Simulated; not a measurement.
# Pt36 slab: levels of theory

Aim: for Pt36 slab, compare levels of theory; the runs are relaxing the atoms and single point.

Program: an electronic-structure code. Level of theory: DFT PBE, scalar-relativistic, plane waves, PAW, and further levels as typed in the inputs. These are calculated values, not measurements.

### Step 1. The system as given

Symmetry: P-3m1, No. 164, trigonal system. The conventional cell has a = 2.775 Å, b = 2.775 Å, c = 23.797 Å, α = 90.00°, β = 90.00°, γ = 120.00°. Pt (site symmetry 3m) is surrounded by 9 Pt at 2.77 Å. Around Pt (site symmetry 3m) lie 12 Pt at 2.77 Å.

Structure file:

```cif
data_structure
_symmetry_space_group_name_H-M 'P-3m1'
_symmetry_Int_Tables_number 164
_cell_length_a 2.7747
_cell_length_b 2.7747
_cell_length_c 23.7966
_cell_angle_alpha 90.000
_cell_angle_beta 90.000
_cell_angle_gamma 120.000
_cell_volume 158.66
loop_
_atom_site_label
_atom_site_type_symbol
_atom_site_symmetry_multiplicity
_atom_site_Wyckoff_symbol
_atom_site_fract_x
_atom_site_fract_y
_atom_site_fract_z
_atom_site_occupancy
Pt1 Pt 2 c 0.00000 0.00000 0.35719 1
Pt2 Pt 2 d 0.66667 0.33333 0.45240 1
```

### Step 2. Relaxing the atoms: Pt36 slab, no spin

The input, input.yaml:

```yaml
crystal:
  lattice:
    - [8.3240610281, 0.0, 0.0]
    - [4.1620305141, 7.208848313, 0.0]
    - [0.0, 0.0, 23.7965673689]
  atoms:
    - { symbol: Pt, position: [0.0, 0.0, 0.3571943746] }
    - { symbol: Pt, position: [0.3333333333, 0.0, 0.3571943746] }
    - { symbol: Pt, position: [0.6666666667, 0.0, 0.3571943746] }
    - { symbol: Pt, position: [0.0, 0.3333333333, 0.3571943746] }
    - { symbol: Pt, position: [0.3333333333, 0.3333333333, 0.3571943746] }
    - { symbol: Pt, position: [0.6666666667, 0.3333333333, 0.3571943746] }
    - { symbol: Pt, position: [0.0, 0.6666666667, 0.3571943746] }
    - { symbol: Pt, position: [0.3333333333, 0.6666666667, 0.3571943746] }
    - { symbol: Pt, position: [0.6666666667, 0.6666666667, 0.3571943746] }
    - { symbol: Pt, position: [0.1111111111, 0.1111111111, 0.4523981249] }
    - { symbol: Pt, position: [0.4444444444, 0.1111111111, 0.4523981249] }
    - { symbol: Pt, position: [0.7777777778, 0.1111111111, 0.4523981249] }
    - { symbol: Pt, position: [0.1111111111, 0.4444444444, 0.4523981249] }
    - { symbol: Pt, position: [0.4444444444, 0.4444444444, 0.4523981249] }
    - { symbol: Pt, position: [0.7777777778, 0.4444444444, 0.4523981249] }
    - { symbol: Pt, position: [0.1111111111, 0.7777777778, 0.4523981249] }
    - { symbol: Pt, position: [0.4444444444, 0.7777777778, 0.4523981249] }
    - { symbol: Pt, position: [0.7777777778, 0.7777777778, 0.4523981249] }
    - { symbol: Pt, position: [-0.1111111111, 0.2222222222, 0.5476018751] }
    - { symbol: Pt, position: [0.2222222222, 0.2222222222, 0.5476018751] }
    - { symbol: Pt, position: [0.5555555556, 0.2222222222, 0.5476018751] }
    - { symbol: Pt, position: [-0.1111111111, 0.5555555556, 0.5476018751] }
    - { symbol: Pt, position: [0.2222222222, 0.5555555556, 0.5476018751] }
    - { symbol: Pt, position: [0.5555555556, 0.5555555556, 0.5476018751] }
    - { symbol: Pt, position: [-0.1111111111, 0.8888888889, 0.5476018751] }
    - { symbol: Pt, position: [0.2222222222, 0.8888888889, 0.5476018751] }
    - { symbol: Pt, position: [0.5555555556, 0.8888888889, 0.5476018751] }
    - { symbol: Pt, position: [0.0, 0.0, 0.6428056254] }
    - { symbol: Pt, position: [0.3333333333, 0.0, 0.6428056254] }
    - { symbol: Pt, position: [0.6666666667, 0.0, 0.6428056254] }
    - { symbol: Pt, position: [0.0, 0.3333333333, 0.6428056254] }
    - { symbol: Pt, position: [0.3333333333, 0.3333333333, 0.6428056254] }
    - { symbol: Pt, position: [0.6666666667, 0.3333333333, 0.6428056254] }
    - { symbol: Pt, position: [0.0, 0.6666666667, 0.6428056254] }
    - { symbol: Pt, position: [0.3333333333, 0.6666666667, 0.6428056254] }
    - { symbol: Pt, position: [0.6666666667, 0.6666666667, 0.6428056254] }
scf:
  occupations: { method: gaussian, width: 0.1 }
output:
  forces: true
  write_density: true
  write_potential: true
  elf: true
  volumetric_format: npy
hamiltonian:
  xc: pbe
kpoints:
  mp_grid: { grid: [4, 4, 1] }
efield:
  axis: 3
  dipole_correction: true
relax:
  f_tol: 0.01
  max_steps: 80
  constraints:
    - { sites: [0, 1, 2, 3, 4, 5, 6, 7, 8, 9, 10, 11, 12, 13, 14, 15, 16, 17] }
```

The run is started by

```bash
$ dft run input.yaml --threads 8 --pin off --max-ram 15360MiB --backend cpu --events-out ev --progress --plain --runs-dir out
```

Standard output:

```text
Warning: RAYON_NUM_THREADS=8 ignored (pool sized by the plan → 8); use --threads N
Engine: dft, aarch64-unknown-linux-gnu
Pseudopotentials: kind: paw
Pseudopotential: Pt, paw, valence charge 18, recommended cutoff 420 eV (normal), Pt.paw
Functional definition: PBE
  parameter kappa = 0.804
  parameter beta = 0.06672455060314922
  exchange = pbe_x(kappa = kappa, mu = beta*pi^2/3)
  correlation = pbe_c(beta = beta)
Crystal: 36 atoms, lattice volume = 1427.958 Å³
Basis set: ecut = 420 eV, 27859 PW (Γ), exchange–correlation on 120×120×320 points (8 copies of the dense FFT grid, shifted against one another)
Bands: 389, of which v1, the nominal top of the filled ones, is band 324 counted from 1 (323 counted from 0)
Symmetry: 54 space group operations
k-points: 4 of 16 (time reversal used)
Non-local potential: Pt, projectors of the file, l = 0: 3, l = 1: 2, l = 2: 2, l = 3: 1
PAW form: soft (Blöchl's): semilocal exchange-correlation on the pseudo side does not see the compensation charge
PAW one-centre angular grid: Pt, 590 points (default); XC on 64 Gauss nodes
Initial density: superposition of atomic densities (neutral atoms: chi_scale 0, normalization atom), corrected by the library's trained network
Initial wavefunctions: pseudopotential atomic-orbital guess
Functional: x = pbe(κ = 0.804, μ = 0.2195149727645171), c = pbe(β = 0.06672455060314922)
SCF iter   1: F=—  HF=-450818.144444 eV  |F-HF|=—  |Δ(HF+E_count)|=         —  Δρ=6.68e-3  dr2=3.03e0  ethr=1.77e-3  p=0.000 e·Å  D=1.41e-13 V/Å  ΔV_dip=-0.00 eV  dr2_dipole=1.86e-7  V_vac-E_F(+/−)=5.24/5.24 eV  ⟨swp⟩=7.0  Hψ=6430  notcnv=0  defer=60
efield: sawtooth ramp at fractional position 0.9500 (placed from the atoms, in the widest stretch of the axis that holds none; the zero of the levels goes with the place), width 0.1000; the density the first Hamiltonian is built on has a dipole p = 0.000 e·Å; the dipole correction subtracts the counter field D = 1.41e-13 V/Å, which shifts the + side's vacuum level by -0.00 eV against the − side's; the planar-averaged density in the ramp window peaks in size at 1.2e-5 e/Å³
preconditioner: auto → LDOS  [metal: Δε(μ)=0.014 eV  Ē_g=7.286 eV  σ=0.100 eV  W_gap=0.08  n_scr=348 (ndim 8)  ℏωp=18.6 eV  f_vac=0.565  D(μ)=47.76/eV (n_scr^D=372)  β→1.0]
SCF iter   2: F=—  HF=-450818.130741 eV  |F-HF|=—  |Δ(HF+E_count)|=   1.37e-2  Δρ=3.88e-3  dr2=4.15e-1  ethr=4.68e-4  p=-0.000 e·Å  D=-1.95e-5 V/Å  ΔV_dip=0.00 eV  dr2_dipole=4.33e-7  V_vac-E_F(+/−)=5.89/5.89 eV  ⟨swp⟩=2.0  Hψ=2055  notcnv=0  defer=172
SCF iter   3: F=—  HF=-450818.065959 eV  |F-HF|=—  |Δ(HF+E_count)|=   6.48e-2  Δρ=1.48e-3  dr2=2.90e-1  ethr=6.40e-5  p=0.000 e·Å  D=1.01e-6 V/Å  ΔV_dip=-0.00 eV  dr2_dipole=3.31e-9  V_vac-E_F(+/−)=5.62/5.62 eV  ⟨swp⟩=3.2  Hψ=2656  notcnv=0  defer=172
SCF iter   4: F=—  HF=-450818.050748 eV  |F-HF|=—  |Δ(HF+E_count)|=   1.52e-2  Δρ=7.90e-4  dr2=1.00e-1  ethr=4.47e-5  p=0.000 e·Å  D=2.86e-6 V/Å  ΔV_dip=-0.00 eV  dr2_dipole=3.31e-8  V_vac-E_F(+/−)=5.65/5.66 eV  ⟨swp⟩=1.8  Hψ=1593  notcnv=0  defer=172
SCF iter   5: F=—  HF=-450818.048848 eV  |F-HF|=—  |Δ(HF+E_count)|=   1.90e-3  Δρ=2.36e-4  dr2=2.53e-3  ethr=1.54e-5  p=0.000 e·Å  D=8.49e-7 V/Å  ΔV_dip=-0.00 eV  dr2_dipole=4.77e-9  V_vac-E_F(+/−)=5.70/5.70 eV  ⟨swp⟩=2.0  Hψ=1764  notcnv=0  defer=172
SCF iter   6: F=—  HF=-450818.049346 eV  |F-HF|=—  |Δ(HF+E_count)|=   4.98e-4  Δρ=8.33e-5  dr2=1.44e-4  ethr=3.91e-7  p=-0.000 e·Å  D=-9.96e-8 V/Å  ΔV_dip=0.00 eV  dr2_dipole=1.43e-11  V_vac-E_F(+/−)=5.70/5.70 eV  ⟨swp⟩=2.2  Hψ=2061  notcnv=0  defer=172
SCF iter   7: F=—  HF=-450818.045635 eV  |F-HF|=—  |Δ(HF+E_count)|=   3.71e-3  Δρ=2.45e-5  dr2=2.16e-5  ethr=2.23e-8  p=0.000 e·Å  D=3.18e-7 V/Å  ΔV_dip=-0.00 eV  dr2_dipole=2.92e-10  V_vac-E_F(+/−)=5.69/5.69 eV  ⟨swp⟩=3.2  Hψ=2996  notcnv=0  defer=128
SCF iter   8: F=-450818.045634 eV  HF=-450818.045634 eV  |F-HF|=7.73e-8  |Δ(HF+E_count)|=   6.66e-7  Δρ=6.97e-6  dr2=2.29e-6  ethr=3.86e-10  p=0.000 e·Å  D=3.22e-8 V/Å  ΔV_dip=-0.00 eV  dr2_dipole=6.95e-14  V_vac-E_F(+/−)=5.69/5.69 eV  ⟨swp⟩=10.2  Hψ=13383  notcnv=0
SCF 1 converged in 8 iterations: F = -450818.045634 eV  dr2 = 2.29e-6
relax step   1: F+E_penalty+E_count = -450818.04563414 eV  Δ(F+E_penalty+E_count) = +0.000e0 eV  max|allowed force component| = 4.378e-1 eV/Å  Δτ_max = 0.0000 Å  (8 SCF iters, dr2 threshold 2.50e-6 eV, accepted)
[... 16 lines left out ...]
relax step   2: F+E_penalty+E_count = -450818.06258319 eV  Δ(F+E_penalty+E_count) = -1.695e-2 eV  max|allowed force component| = 3.712e-1 eV/Å  Δτ_max = 0.1948 Å  (9 SCF iters, dr2 threshold 1.20e-5 eV, accepted)
[... 23 lines left out ...]
relax step   4: F+E_penalty+E_count = -450818.20175981 eV  Δ(F+E_penalty+E_count) = -5.568e-3 eV  max|allowed force component| = 4.705e-4 eV/Å  Δτ_max = 0.0159 Å  (8 SCF iters, dr2 threshold 4.77e-7 eV, accepted)
[... 7 lines left out ...]
relax step   5: F+E_penalty+E_count = -450818.20176007 eV  Δ(F+E_penalty+E_count) = -2.660e-7 eV  max|allowed force component| = 4.336e-4 eV/Å  Δτ_max = 0.0000 Å  (3 SCF iters, accepted)
NSCF: frozen V_eff on 4 k-points
[... 1 line left out ...]
WARN: The output density's exchange-correlation potential varies sharply where the density is thin. Do not read a vacuum level from v_tot or v_xc, or from such a field of the output density. On a cell that repeats whose density bears no net charge and no dipole along the vacuum's axis use v_es (v_loc + v_h of the components); under efield.dipole_correction with no amplitude use v_es + v_field, which holds any external_charges[].barrier, or the levels of the report's work_function block, which leave it out; under a non-zero efield.amplitude the vacuum is tilted and has no level; on a cell that repeats and bears such a dipole with no correction it is tilted too, and efield.dipole_correction with no amplitude gives each side of its ramp a level where efield: is served; in a cell that repeats whose density bears a net charge (total_charge, or a fill off its count) it is curved and has none; of a slab under crystal.periodic whose density bears no net charge use v_es, which has a level on each side, short of where the two are joined; of another it falls or rises all the way out and has none; of a slab beside external_charges read slab_vacuum_level instead, which it has where they leave it neutral. The grid or the basis barely resolves most such structure, and the values can differ between equally converged runs; as a rule a tighter scf.convergence.dr2_threshold does not remove it. Where the density itself ripples (under the LDA too) a higher basis.ecutwfc lessens it. The files hold the spikes' plane waves up to the density's cutoff. Files: v_tot_of_output_density and the like, and their columns of v_z.tsv (output.write_potential); v_xc_of_output_density and the like, and their columns of v_comp_z.tsv (output.write_potential_components). Measured: with its Gaussian average of σ = 0.25 Å subtracted twice, the exchange-correlation potential is over 0.1 eV at 45 of the grid points where the equally averaged density (valence and model cores) is under 1e-3 e/Å³, and 0.156 eV at the most among them, at an averaged density of 9.5e-9 e/Å³. See output.write_potential in the manual, Limitations
SCF converged after 3 iterations
Free energy (F): -450818.201760 eV
Harris-Foulkes:  -450818.201760 eV  (|F-HF|=7.04e-9)
Internal energy: -450817.934200 eV  (E = F + TS)
E sigma→0 (E₀):  -450818.067980 eV
Entropy (-TS):   -0.267560 eV (-7.432 meV/atom)
Fermi energy:    5.294727 eV
Dipole field:    D = -0.001086 V/Å  (p = -0.008571 e·Å, saw-weighted, corrected)
Work function:   Φ+ = 5.7278 eV   Φ− = 5.7020 eV
Levels:          The Fermi level and band energies are counted from a zero that moves with the ramp; work functions are not
--- Per-component energies (eV) ---
  E_band       = -16102.402615
  E_kinetic    = 22917.994428
  E_local      = -1025046.225099  (includes V_loc(G=0)·N_el)
  E_nonlocal   = 7200.457924
  E_hartree    = 500040.812940
  E_xc         = -9400.992058
  E_vxc        = -10869.721594  (∫ρ·V_xc dr)
  E_paw        = -340344.027727  (= ΣΔE_a)
  E_vpaw       = -10386.697518  (= ΣTr[D̂ρ^β])
  E_aug_tail   = 0.007287  (compensation charges beyond the density's cutoff)
  E_efield     = 0.000005  (sawtooth field / dipole correction)
  E_vefield    = 0.023467  (∫n·V_field dr)
  E_ewald      = 393814.038099
  E_smearing   = -0.267560  (= −TS)
  E_closure    = -0.000000  (closes the sum)
  Σ components = -450818.201760   (vs F -450818.201760, Δ=0.00e0)
--- Forces (eV/Å), atoms counted from 1 ---
  atom   1  Pt    -0.00000000     0.00000000    -0.42457411
  atom   2  Pt    -0.00000000     0.00000000    -0.42457411
  atom   3  Pt    -0.00000000     0.00000000    -0.42457411
  atom   4  Pt    -0.00000000     0.00000000    -0.42457411
  atom   5  Pt    -0.00000000     0.00000000    -0.42457411
  atom   6  Pt    -0.00000000     0.00000000    -0.42457411
  atom   7  Pt    -0.00000000     0.00000000    -0.42457411
  atom   8  Pt    -0.00000000     0.00000000    -0.42457411
  atom   9  Pt    -0.00000000     0.00000000    -0.42457411
  atom  10  Pt     0.00000000    -0.00000000     0.42452985
  atom  11  Pt    -0.00000000    -0.00000000     0.42452985
  atom  12  Pt    -0.00000000    -0.00000000     0.42452985
  atom  13  Pt    -0.00000000    -0.00000000     0.42452985
  atom  14  Pt     0.00000000    -0.00000000     0.42452985
  atom  15  Pt     0.00000000    -0.00000000     0.42452985
  atom  16  Pt     0.00000000    -0.00000000     0.42452985
  atom  17  Pt     0.00000000    -0.00000000     0.42452985
  atom  18  Pt    -0.00000000    -0.00000000     0.42452985
  atom  19  Pt    -0.00000000    -0.00000000    -0.00036806
  atom  20  Pt    -0.00000000    -0.00000000    -0.00036806
  atom  21  Pt    -0.00000000    -0.00000000    -0.00036806
  atom  22  Pt    -0.00000000    -0.00000000    -0.00036806
  atom  23  Pt     0.00000000    -0.00000000    -0.00036806
  atom  24  Pt    -0.00000000    -0.00000000    -0.00036806
  atom  25  Pt     0.00000000    -0.00000000    -0.00036806
  atom  26  Pt    -0.00000000    -0.00000000    -0.00036806
  atom  27  Pt    -0.00000000    -0.00000000    -0.00036806
  atom  28  Pt     0.00000000     0.00000000     0.00043357
  atom  29  Pt     0.00000000     0.00000000     0.00043357
  atom  30  Pt     0.00000000     0.00000000     0.00043357
  atom  31  Pt     0.00000000     0.00000000     0.00043357
  atom  32  Pt     0.00000000     0.00000000     0.00043357
  atom  33  Pt     0.00000000     0.00000000     0.00043357
  atom  34  Pt     0.00000000     0.00000000     0.00043357
  atom  35  Pt     0.00000000     0.00000000     0.00043357
  atom  36  Pt     0.00000000     0.00000000     0.00043357
  max |Σ_I F_I| component: 1.91e-4 eV/Å
--- Band table (eV) ---
[... 4 lines left out ...]
--- Relaxed structure (5 steps of the walk, 5 accepted, 0 SCFs on fresh bases) ---
  F+E_penalty+E_count = -450818.20176007 eV   max|allowed force component| = 4.336e-4 eV/Å
  atoms:
    - { symbol: Pt, position: [0.0, 0.0, 0.3571943746] }
    - { symbol: Pt, position: [0.33333333333333337, 0.0, 0.3571943746] }
    - { symbol: Pt, position: [0.6666666666666667, 0.0, 0.3571943746] }
    - { symbol: Pt, position: [0.0, 0.33333333333333337, 0.3571943746] }
    - { symbol: Pt, position: [0.33333333333333337, 0.33333333333333337, 0.3571943746] }
    - { symbol: Pt, position: [0.6666666666666666, 0.33333333333333337, 0.3571943746] }
    - { symbol: Pt, position: [0.0, 0.6666666666666667, 0.3571943746] }
    - { symbol: Pt, position: [0.33333333333333326, 0.6666666666666667, 0.3571943746] }
    - { symbol: Pt, position: [0.6666666666666667, 0.6666666666666667, 0.3571943746] }
    - { symbol: Pt, position: [0.1111111111111111, 0.11111111111111116, 0.45239812490000003] }
    - { symbol: Pt, position: [0.4444444444444444, 0.11111111111111115, 0.45239812490000003] }
    - { symbol: Pt, position: [0.7777777777777778, 0.11111111111111115, 0.45239812490000003] }
    - { symbol: Pt, position: [0.11111111111111108, 0.44444444444444453, 0.45239812490000003] }
    - { symbol: Pt, position: [0.44444444444444436, 0.4444444444444446, 0.45239812490000003] }
    - { symbol: Pt, position: [0.7777777777777778, 0.44444444444444453, 0.45239812490000003] }
    - { symbol: Pt, position: [0.111111111111111, 0.777777777777778, 0.45239812490000003] }
    - { symbol: Pt, position: [0.4444444444444443, 0.777777777777778, 0.45239812490000003] }
    - { symbol: Pt, position: [0.7777777777777775, 0.777777777777778, 0.45239812490000003] }
    - { symbol: Pt, position: [-0.11111111111111113, 0.22222222222222227, 0.5490577200256347] }
    - { symbol: Pt, position: [0.22222222222222218, 0.2222222222222223, 0.5490577200256347] }
    - { symbol: Pt, position: [0.5555555555555556, 0.22222222222222227, 0.5490577200256347] }
    - { symbol: Pt, position: [-0.11111111111111113, 0.5555555555555556, 0.5490577200256347] }
    - { symbol: Pt, position: [0.22222222222222215, 0.5555555555555556, 0.5490577200256347] }
    - { symbol: Pt, position: [0.5555555555555556, 0.5555555555555556, 0.5490577200256347] }
    - { symbol: Pt, position: [-0.11111111111111122, 0.8888888888888891, 0.5490577200256347] }
    - { symbol: Pt, position: [0.22222222222222215, 0.8888888888888891, 0.5490577200256347] }
    - { symbol: Pt, position: [0.5555555555555556, 0.8888888888888891, 0.5490577200256347] }
    - { symbol: Pt, position: [4.386756581346035e-19, -8.773513162639372e-19, 0.6469520665110889] }
    - { symbol: Pt, position: [0.33333333333333337, -8.773513163262516e-19, 0.6469520665110889] }
    - { symbol: Pt, position: [0.6666666666666667, -8.773513163262516e-19, 0.6469520665110889] }
    - { symbol: Pt, position: [0.0, 0.33333333333333337, 0.6469520665110889] }
    - { symbol: Pt, position: [0.33333333333333337, 0.33333333333333337, 0.6469520665110889] }
    - { symbol: Pt, position: [0.6666666666666666, 0.33333333333333337, 0.6469520665110889] }
    - { symbol: Pt, position: [0.0, 0.6666666666666667, 0.6469520665110889] }
    - { symbol: Pt, position: [0.33333333333333326, 0.6666666666666667, 0.6469520665110889] }
    - { symbol: Pt, position: [0.6666666666666667, 0.6666666666666667, 0.6469520665110889] }
```

It took 5.6 min on 8 threads of Arm Neoverse N1, shared host; peak memory 10 GiB.

Step by step:

```
step  E - E(step 1) (eV/cell)  largest force component (eV/Å)
   1                   0.0000                          0.4378
   2                  -0.0169                          0.3712
   3                  -0.1506                          0.0874
   4                  -0.1561                          0.0005
   5                  -0.1561                          0.0004
```

Step 1 is the start.

A dipole layer in the vacuum cancels the field that periodic copies would set up if the slab's two faces differ.

Atoms 1, 2, 3, 4, 5, 6, 7, 8, 9, 10, 11, 12, 13, 14, 15, 16, 17, 18, counted from 1, stay fixed.

Density in a lattice plane of the grid's cell (edges 8.32 and 8.32 Å, at 0.357 of the third edge), which holds Pt.

Ten even steps from '0' (0.28 e/Å³) to '9' (11.79 e/Å³):
```
673000036730000367300003
121000001210000012100000
000000000000000000000000
000000000000000000000000
200000232000002320000023
841000378410003784100037
983000269830002698300026
453000014530000145300001
011000000110000001100000
000000000000000000000000
000000110000001100000011
410000354100003541000035
962000389620003896200038
873000148730001487300014
232000002320000023200000
000000000000000000000000
000000000000000000000000
100000121000001210000012
630000376300003763000037
972000279720002797200027
```
Columns run along the first of these edges and rows up along the second, over one cell in 24 and 20 even steps from the bottom left corner. Atoms in the plane (fractional): Pt at (0.00, 0.00), Pt at (0.33, 0.00), Pt at (0.67, 0.00), Pt at (0.00, 0.33), Pt at (0.33, 0.33), Pt at (0.67, 0.33), Pt at (0.00, 0.67), Pt at (0.33, 0.67), Pt at (0.67, 0.67).

ELF in the same plane.

Values, 12 rows by 12 columns:
```
0.54 0.53 0.26 0.27 0.54 0.53 0.26 0.27 0.54 0.53 0.26 0.27
0.30 0.24 0.30 0.26 0.30 0.24 0.30 0.26 0.30 0.24 0.30 0.26
0.54 0.25 0.24 0.53 0.54 0.25 0.24 0.53 0.54 0.25 0.24 0.53
0.67 0.54 0.30 0.54 0.67 0.54 0.30 0.54 0.67 0.54 0.30 0.54
0.54 0.53 0.26 0.27 0.54 0.53 0.26 0.27 0.54 0.53 0.26 0.27
0.30 0.24 0.30 0.26 0.30 0.24 0.30 0.26 0.30 0.24 0.30 0.26
0.54 0.25 0.24 0.53 0.54 0.25 0.24 0.53 0.54 0.25 0.24 0.53
0.67 0.54 0.30 0.54 0.67 0.54 0.30 0.54 0.67 0.54 0.30 0.54
0.54 0.53 0.26 0.27 0.54 0.53 0.26 0.27 0.54 0.53 0.26 0.27
0.30 0.24 0.30 0.26 0.30 0.24 0.30 0.26 0.30 0.24 0.30 0.26
0.54 0.25 0.24 0.53 0.54 0.25 0.24 0.53 0.54 0.25 0.24 0.53
0.67 0.54 0.30 0.54 0.67 0.54 0.30 0.54 0.67 0.54 0.30 0.54
```
Columns run along the first of these edges and rows up along the second, over one cell in 12 and 12 even steps from the bottom left corner. Atoms in the plane (fractional): Pt at (0.00, 0.00), Pt at (0.33, 0.00), Pt at (0.67, 0.00), Pt at (0.00, 0.33), Pt at (0.33, 0.33), Pt at (0.67, 0.33), Pt at (0.00, 0.67), Pt at (0.33, 0.67), Pt at (0.67, 0.67).

Both are smooth fields of the valence electrons: close to the nuclei they are not physical.

(Part 1 of 2 ends here.)
